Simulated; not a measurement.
# AlIn3N4: the cell at several levels of theory

Aim: relax an ordered 8-atom cell of AlIn3N4 on the wurtzite lattice (Cm) with PBE and r2SCAN and see how far the functionals disagree on the cell. This is a trial cell built on a prototype, not taken from a measured structure, and it needn't be the compound's ground state.

Program: an electronic-structure code. PAW datasets, plane waves, zero pressure. Simulation only: spin-unpolarised, and no claim that this is the phase found in nature.

### Step 1. The cell

This is the cell as the run starts from it, not yet at rest; its lengths are not the crystal's.

The symmetry is Cm (No. 8, monoclinic); conventional cell a = 11.834 Å, b = 3.201 Å, c = 5.544 Å, β = 117.9°, 11.60 Å³ an atom. 

As a file:

```cif
data_structure
_symmetry_space_group_name_H-M 'Cm'
_symmetry_Int_Tables_number 8
_cell_length_a 11.8341
_cell_length_b 3.2011
_cell_length_c 5.5445
_cell_angle_alpha 90.000
_cell_angle_beta 117.938
_cell_angle_gamma 90.000
_cell_volume 185.56
loop_
_atom_site_label
_atom_site_type_symbol
_atom_site_symmetry_multiplicity
_atom_site_Wyckoff_symbol
_atom_site_fract_x
_atom_site_fract_y
_atom_site_fract_z
_atom_site_occupancy
Al1 Al 2 a 0.00000 0.00000 0.66667 1
In1 In 2 a 0.75000 0.00000 0.08333 1
N1 N 2 a 0.68750 0.50000 0.85417 1
N2 N 2 a 0.93750 0.00000 0.27083 1
In2 In 2 a 0.00000 0.50000 0.16667 1
In3 In 2 a 0.75000 0.50000 0.58333 1
N3 N 2 a 0.68750 0.00000 0.35417 1
N4 N 2 a 0.93750 0.50000 0.77083 1
```

### Step 2. Relaxation with PBE

The input, input.yaml:

```yaml
crystal:
  lattice:
    - [5.9170343724, -1.6005578352, 0.0]
    - [5.9170343724, 1.6005578352, 0.0]
    - [-2.5977054273, 0.0, 4.8983008399]
  atoms:
    - { symbol: Al, position: [1.0, 1.0, 0.3333333333] }
    - { symbol: In, position: [0.25, 0.25, 0.9166666667] }
    - { symbol: "N", position: [0.8125, 0.8125, 0.1458333333] }
    - { symbol: "N", position: [0.0625, 0.0625, 0.7291666667] }
    - { symbol: In, position: [0.5, 0.5, 0.8333333333] }
    - { symbol: In, position: [0.75, 0.75, 0.4166666667] }
    - { symbol: "N", position: [0.3125, 0.3125, 0.6458333333] }
    - { symbol: "N", position: [0.5625, 0.5625, 0.2291666667] }
kpoints:
  mp_grid: { grid: [8, 8, 6] }
hamiltonian:
  xc: pbe
scf:
  occupations: { method: fermi_dirac, width: 0.02 }
relax:
  f_tol: 0.005
  cell: {}
output:
  write_density: true
  write_potential: true
  elf: true
  volumetric_format: npy
```

The run is started by

```bash
> dft run input.yaml --threads 4 --pin off --max-ram 6451MiB --backend cpu --events-out ev --progress --plain --runs-dir out
```

Standard output:

```text
Warning: RAYON_NUM_THREADS=4 ignored (pool sized by the plan → 4); use --threads N
Engine: dft, aarch64-unknown-linux-gnu
Pseudopotentials: kind: paw
Pseudopotential: Al, paw, valence charge 3, recommended cutoff 420 eV (normal), Al.paw
Pseudopotential: In, paw, valence charge 13, recommended cutoff 420 eV (normal), In.paw
Pseudopotential: N, paw, valence charge 5, recommended cutoff 420 eV (normal), N.paw
Functional definition: PBE
  parameter kappa = 0.804
  parameter beta = 0.06672455060314922
  exchange = pbe_x(kappa = kappa, mu = beta*pi^2/3)
  correlation = pbe_c(beta = beta)
Crystal: 8 atoms, lattice volume = 92.779 Å³
Basis set: ecut = 420 eV, 1825 PW (Γ), exchange–correlation on 90×90×80 points (8 copies of the dense FFT grid, shifted against one another)
Bands: 39, of which v1, the nominal top of the filled ones, is band 31 counted from 1 (30 counted from 0)
Symmetry: 2 space group operations
Space group: Cm (ITA 8), of the structure as read, at distance tolerance 4.5e-5 Å
k-points: 114 of 384 (time reversal used)
Non-local potential: Al, projectors of the file, l = 0: 2, l = 1: 2, l = 2: 1
Non-local potential: In, projectors of the file, l = 0: 2, l = 1: 2, l = 2: 2, l = 3: 2
Non-local potential: N, projectors of the file, l = 0: 2, l = 1: 2, l = 2: 1
PAW form: soft (Blöchl's): semilocal exchange-correlation on the pseudo side does not see the compensation charge
PAW one-centre angular grid: Al, 110 points (default); XC on 64 Gauss nodes
PAW one-centre angular grid: In, 590 points (default); XC on 64 Gauss nodes
PAW one-centre angular grid: N, 110 points (default); XC on 64 Gauss nodes
Initial density: superposition of atomic densities (neutral atoms: chi_scale 0, normalization atom), corrected by the library's trained network
Initial wavefunctions: pseudopotential atomic-orbital guess
Functional: x = pbe(κ = 0.804, μ = 0.2195149727645171), c = pbe(β = 0.06672455060314922)
SCF iter   1: F=—  HF=-18863.966397 eV  |F-HF|=—  |Δ(HF+E_count)|=         —  Δρ=3.24e-3  dr2=1.45e-2  ethr=1.77e-3  ⟨swp⟩=7.1  Hψ=21444  notcnv=0  defer=6
preconditioner: auto → Resta (q_TF=auto, 2.551 Å⁻¹)  ε∞=4.6  [insulator: Δε(μ)=1.030 eV  Ē_g=16.029 eV  σ=0.020 eV  W_gap=1.00  n_scr=22 (ndim 8)  ℏωp=30.4 eV  f_vac=0.000  D(μ)=0.00/eV (n_scr^D=0)  ε∞_Penn≈4.6]
SCF iter   2: F=—  HF=-18863.963952 eV  |F-HF|=—  |Δ(HF+E_count)|=   2.44e-3  Δρ=1.32e-3  dr2=1.77e-3  ethr=2.34e-5  ⟨swp⟩=2.1  Hψ=6639  notcnv=0  defer=393
SCF iter   3: F=—  HF=-18863.963632 eV  |F-HF|=—  |Δ(HF+E_count)|=   3.19e-4  Δρ=5.97e-4  dr2=5.52e-4  ethr=2.85e-6  ⟨swp⟩=2.2  Hψ=7130  notcnv=0  defer=393
SCF iter   4: F=—  HF=-18863.963478 eV  |F-HF|=—  |Δ(HF+E_count)|=   1.54e-4  Δρ=1.31e-4  dr2=1.96e-5  ethr=8.90e-7  ⟨swp⟩=2.0  Hψ=5404  notcnv=0  defer=393
SCF iter   5: F=—  HF=-18863.963470 eV  |F-HF|=—  |Δ(HF+E_count)|=   7.51e-6  Δρ=6.54e-5  dr2=4.07e-6  ethr=3.16e-8  ⟨swp⟩=2.0  Hψ=7587  notcnv=0  defer=393
SCF iter   6: F=—  HF=-18863.963470 eV  |F-HF|=—  |Δ(HF+E_count)|=   5.91e-7  Δρ=1.62e-5  dr2=2.57e-7  ethr=6.56e-9  ⟨swp⟩=2.0  Hψ=6308  notcnv=0  defer=393
SCF iter   7: F=-18863.963470 eV  HF=-18863.963470 eV  |F-HF|=1.16e-9  |Δ(HF+E_count)|=   7.74e-8  Δρ=5.60e-6  dr2=2.66e-8  ethr=1.61e-10  ⟨swp⟩=8.2  Hψ=27454  notcnv=0
SCF 1 converged in 7 iterations: F = -18863.963470 eV  dr2 = 2.66e-8
relax step   1: F+E_penalty+E_count = -18863.96346998 eV  Δ(F+E_penalty+E_count) = +0.000e0 eV  max|allowed force component| = 4.808e0 eV/Å  Δτ_max = 0.0000 Å  P = +58.335 GPa  Ω = 92.779 Å³  (7 SCF iters, dr2 threshold 1.00e-7 eV, accepted)
[... from here on, the SCF cycles and remarks between the steps are left out ...]
relax step   2: F+E_penalty+E_count = -18867.88114018 eV  Δ(F+E_penalty+E_count) = -3.918e0 eV  max|allowed force component| = 1.531e0 eV/Å  Δτ_max = 0.1194 Å  P = +14.963 GPa  Ω = 106.719 Å³  energy of the carried Pulay correction = -4.121e-2 eV  (7 SCF iters, dr2 threshold 8.00e-7 eV, accepted)
relax step   3: F+E_penalty+E_count = -18868.37382124 eV  Δ(F+E_penalty+E_count) = -4.927e-1 eV  max|allowed force component| = 3.749e-1 eV/Å  Δτ_max = 0.0682 Å  P = +3.777 GPa  Ω = 112.629 Å³  energy of the carried Pulay correction = -5.701e-2 eV  (6 SCF iters, dr2 threshold 8.00e-7 eV, accepted)
relax step   4: F+E_penalty+E_count = -18868.39827410 eV  Δ(F+E_penalty+E_count) = -2.445e-2 eV  max|allowed force component| = 2.272e-1 eV/Å  Δτ_max = 0.0374 Å  P = -1.230 GPa  Ω = 116.335 Å³  energy of the carried Pulay correction = -6.646e-2 eV  (6 SCF iters, dr2 threshold 8.00e-7 eV, accepted)
relax step   5: F+E_penalty+E_count = -18868.41485232 eV  Δ(F+E_penalty+E_count) = -1.658e-2 eV  max|allowed force component| = 2.817e-2 eV/Å  Δτ_max = 0.0167 Å  P = -0.112 GPa  Ω = 115.367 Å³  energy of the carried Pulay correction = -6.403e-2 eV  (6 SCF iters, dr2 threshold 8.00e-7 eV, accepted)
relax step   6: F+E_penalty+E_count = -18868.41527829 eV  Δ(F+E_penalty+E_count) = -4.260e-4 eV  max|allowed force component| = 7.612e-3 eV/Å  Δτ_max = 0.0044 Å  P = +0.018 GPa  Ω = 115.274 Å³  energy of the carried Pulay correction = -6.379e-2 eV  (6 SCF iters, dr2 threshold 5.86e-8 eV, accepted)
relax step   7: F+E_penalty+E_count = -18868.41525911 eV  Δ(F+E_penalty+E_count) = +1.919e-5 eV  max|allowed force component| = 9.733e-4 eV/Å  Δτ_max = 0.0009 Å  P = -0.002 GPa  Ω = 115.289 Å³  energy of the carried Pulay correction = -6.383e-2 eV  (6 SCF iters, accepted)
relax step   8: F+E_penalty+E_count = -18868.57154683 eV  Δ(F+E_penalty+E_count) = -1.563e-1 eV  max|allowed force component| = 7.878e-3 eV/Å  Δτ_max = 0.0000 Å  P = +1.526 GPa  Ω = 115.289 Å³  stress off target by 1.60e0 GPa  SCF on the basis re-selected at this cell (its energy is not comparable with the rows above)  (7 SCF iters)
relax step   9: F+E_penalty+E_count = -18868.57444383 eV  Δ(F+E_penalty+E_count) = -2.897e-3 eV  max|allowed force component| = 2.035e-2 eV/Å  Δτ_max = 0.0029 Å  P = +0.061 GPa  Ω = 116.506 Å³  energy of the carried Pulay correction = -3.062e-3 eV  (6 SCF iters, dr2 threshold 8.00e-7 eV, accepted)
relax step  10: F+E_penalty+E_count = -18868.57437314 eV  Δ(F+E_penalty+E_count) = +7.069e-5 eV  max|allowed force component| = 2.408e-3 eV/Å  Δτ_max = 0.0016 Å  P = +0.000 GPa  Ω = 116.557 Å³  energy of the carried Pulay correction = -3.194e-3 eV  (6 SCF iters, accepted)
relax step  11: F+E_penalty+E_count = -18868.57758395 eV  Δ(F+E_penalty+E_count) = -3.211e-3 eV  max|allowed force component| = 2.271e-3 eV/Å  Δτ_max = 0.0000 Å  P = +0.005 GPa  Ω = 116.557 Å³  stress off target by 1.31e-2 GPa  SCF on the basis re-selected at this cell (its energy is not comparable with the rows above)  (8 SCF iters)
basis re-selected at this cell: Δ(F+E_penalty+E_count) = -3.211e-3 eV, ΔP = +0.005 GPa vs the last step (what re-selecting the basis moved, of the pressure what is left beyond the Pulay correction that the steps carried, after the strain that the cell walked since its last selection, with what the two solves' SCF thresholds leave and, on support functions, any second-order correction that the steps lacked; it is no measure of the basis error at this ecutwfc). The dense FFT grid was sized anew with the basis: this SCF ran on 45×45×45 points, the steps before it on 45×45×40, so part of this shift can come from that change (see relax.cell in the input reference). This SCF's stress stands 1.31e-2 GPa from its target on what of the cell is left free (relax.cell.stress_tol is 5.00e-2 GPa) and its largest allowed force component is 2.27e-3 eV/Å (relax.f_tol is 5.00e-3 eV/Å): within both
SCF converged after 8 iterations
Free energy (F): -18868.577584 eV
Harris-Foulkes:  -18868.577584 eV  (|F-HF|=7.28e-12)
Internal energy: -18868.577583 eV  (E = F + TS)
E sigma→0 (E₀):  -18868.577583 eV
Entropy (-TS):   -0.000001 eV (-0.000 meV/atom)
Fermi energy:    9.009956 eV
--- Per-component energies (eV) ---
  E_band       = -12.267600
  E_kinetic    = 1274.633089
  E_local      = -4306.602729  (includes V_loc(G=0)·N_el)
  E_nonlocal   = 1299.549012
  E_hartree    = 1676.386132
  E_xc         = -923.358644
  E_vxc        = -629.648284  (∫ρ·V_xc dr)
  E_paw        = -13449.527995  (= ΣΔE_a)
  E_vpaw       = -1002.971399  (= ΣTr[D̂ρ^β])
  E_aug_tail   = 0.000448  (compensation charges beyond the density's cutoff)
  E_ewald      = -4439.656895
  E_smearing   = -0.000001  (= −TS)
  E_closure    = 0.000000  (closes the sum)
  Σ components = -18868.577584   (vs F -18868.577584, Δ=0.00e0)
--- Forces (eV/Å), atoms counted from 1 ---
  atom   1  Al    -0.00227111     0.00000000     0.00108524
  atom   2  In    -0.00046982    -0.00000000     0.00052533
  atom   3  N      0.00016036     0.00000000    -0.00035064
  atom   4  N     -0.00035795    -0.00000000    -0.00044163
  atom   5  In     0.00038254     0.00000000    -0.00052237
  atom   6  In     0.00095572    -0.00000000     0.00005269
  atom   7  N      0.00000403     0.00000000     0.00059721
  atom   8  N      0.00159766    -0.00000000    -0.00094470
  max |Σ_I F_I| component: 1.43e-6 eV/Å
--- Stress (GPa, compression-positive) ---
        0.011561       0.000000       0.004417
        0.000000       0.003101       0.000000
        0.004377       0.000000       0.000832
  P = ⅓ Tr σ = 0.0052 GPa (0.052 kbar)
--- Band table (eV; the first three rows and the last of 114) ---
  k-point 0: bands = ["-6.0088", "-5.7775", "-5.5518", "-5.3070", "-4.4820", "-4.4399", "-4.4143", "-4.3688", "-4.3345", "-4.2386", "-4.2373", "-4.1968", "-4.1666", "-4.0679", "-4.0271", "-4.0026", "-2.9541", "-2.8664", "-2.2071", "3.0513", "3.4192", "3.4539", "6.8372", "6.9405", "7.3554", "7.4456", "7.9254", "8.0580", "8.6541", "8.7184", "8.8478", "9.1601", "12.1116", "12.4884", "12.5748", "15.2260", "15.8751", "16.6528", "16.9921"]
[... 3 lines left out ...]
--- Relaxed structure (9 steps of the walk, 9 accepted, 2 SCFs on fresh bases) ---
  F+E_penalty+E_count = -18868.57758395 eV   max|allowed force component| = 2.271e-3 eV/Å   (the final SCF, on the basis selected at the relaxed cell)
  cell:  # Å, volume = 116.5573 Å³
    - [6.3886725593899065, -1.7264573225883457, -0.028063470069718783]
    - [6.3886725593899065, 1.7264573225883457, -0.028063470069718783]
    - [-2.8279965345199716, 4.825317701311802e-17, 5.296182117731149]
  atoms:
    - { symbol: Al, position: [0.9996159112607889, 0.9996159112607889, 0.3374020312659822] }
    - { symbol: In, position: [0.2568526363971113, 0.25685263639711126, 0.9251368666987879] }
    - { symbol: N, position: [0.82823279167982, 0.82823279167982, 0.16763308033624771] }
    - { symbol: N, position: [0.06186544333254945, 0.06186544333254945, 0.7006831076880452] }
    - { symbol: In, position: [0.5011356289111012, 0.5011356289111012, 0.8294366919922104] }
    - { symbol: In, position: [0.743764879026793, 0.743764879026793, 0.4091065498084187] }
    - { symbol: N, position: [0.3110986374855374, 0.3110986374855374, 0.6410976824688543] }
    - { symbol: N, position: [0.5474340719062989, 0.5474340719062989, 0.23950398974145293] }
```

Run time: 2 min. Hardware: 4 threads of Arm Neoverse V1, shared host; peak memory 0.72 GiB.

The steps:

| step | energy change (meV/atom) | largest force (eV/Å) | pressure (GPa) | volume (Å³/atom) |
| --- | --- | --- | --- | --- |
| 1 | 0.0 | 4.8084 | 58.34 | 11.597 |
| 2 | -489.7 | 1.5308 | 14.96 | 13.340 |
| 3 | -551.3 | 0.3749 | 3.78 | 14.079 |
| 4 | -554.4 | 0.2272 | -1.23 | 14.542 |
| 5 | -556.4 | 0.0282 | -0.11 | 14.421 |
| 6 | -556.5 | 0.0076 | 0.02 | 14.409 |
| 7 | -556.5 | 0.0010 | 0.00 | 14.411 |
| 8 | -576.0 | 0.0079 | 1.53 | 14.411 |
| 9 | -576.4 | 0.0203 | 0.06 | 14.563 |
| 10 | -576.4 | 0.0024 | 0.00 | 14.570 |
| 11 | -576.8 | 0.0023 | 0.01 | 14.570 |

Steps 8, 11 solve the same cell on a plane-wave basis chosen anew, so the energy can jump there without a move.

The table lists every geometry solved, with passes on a fresh basis, whose energies don't compare exactly with the rows above.

|  | before | after | change |
| --- | --- | --- | --- |
| a (Å) | 11.834 | 12.717 | +7.46 % |
| b (Å) | 3.201 | 3.453 | +7.87 % |
| c (Å) | 5.544 | 6.004 | +8.29 % |
| β (°) | 117.938 | 117.845 | -0.08 % |
| volume (Å³/atom) | 11.597 | 14.570 | +25.63 % |
| shortest distance (Å) | 1.960 | 1.927 | -1.68 % |
| space group | Cm | Cm | same |

Axes a, b and c in the maps are those of this run's conventional cell (a, b, c = 12.717, 3.453, 6.004 Å).

Density in a lattice plane of the grid's cell (edges 12.72 and 6.00 Å, at 0.000 of the third edge), which holds Al and In and N.

Values in e/Å³, 6 rows by 12 columns:
```
 0.15  0.06  0.44  4.88  0.15  0.40 12.95  0.49  0.32  0.08  0.03  0.05
 0.98  0.07  0.49  0.43  0.06  0.39  0.52  0.04  0.04  0.09  0.12  1.04
 0.44  0.41  3.58  0.37  0.05  0.06  0.05  0.04  0.15  4.89  0.58  2.77
 0.06  0.34  0.30  0.07  0.03  0.08  0.36  0.08  0.92  4.63  0.15  0.19
 0.11  0.04  0.04  0.08  0.15  2.00  1.80  0.08  0.42  0.64  0.06  0.11
 0.04  0.03  0.11  4.66  0.92  0.82  0.51  0.41  3.51  0.71  0.05  0.04
```
Columns run along the first of these edges and rows up along the second, over one cell in 12 and 6 even steps from the bottom left corner. Atoms in the plane (fractional): Al at (0.00, 0.34), In at (0.74, 0.41), N at (0.17, 0.51), N at (0.94, 0.58), In at (0.50, 0.83), In at (0.26, 0.92), N at (0.69, 0.02), N at (0.45, 0.14).

ELF in the same plane.

Values, 6 rows by 12 columns:
```
0.29 0.05 0.25 0.06 0.15 0.21 0.00 0.20 0.60 0.12 0.03 0.08
0.78 0.07 0.62 0.60 0.05 0.22 0.25 0.06 0.02 0.12 0.16 0.77
0.81 0.75 0.04 0.59 0.04 0.06 0.04 0.03 0.13 0.06 0.18 0.68
0.08 0.71 0.59 0.09 0.02 0.16 0.69 0.08 0.29 0.07 0.16 0.47
0.15 0.05 0.03 0.10 0.17 0.74 0.77 0.08 0.46 0.72 0.06 0.15
0.05 0.03 0.11 0.07 0.20 0.78 0.17 0.19 0.32 0.74 0.06 0.05
```
Columns run along the first of these edges and rows up along the second, over one cell in 12 and 6 even steps from the bottom left corner. Atoms in the plane (fractional): Al at (0.00, 0.34), In at (0.74, 0.41), N at (0.17, 0.51), N at (0.94, 0.58), In at (0.50, 0.83), In at (0.26, 0.92), N at (0.69, 0.02), N at (0.45, 0.14).

Both are smooth fields of the valence electrons: close to the nuclei they are not physical.

The highest ELF values outside the cores: 0.90 on the N–Al line, 0.8 Å from N; 0.85 in the shell around N, 0.6 Å from N.

(Continued in part 2 of 2.)
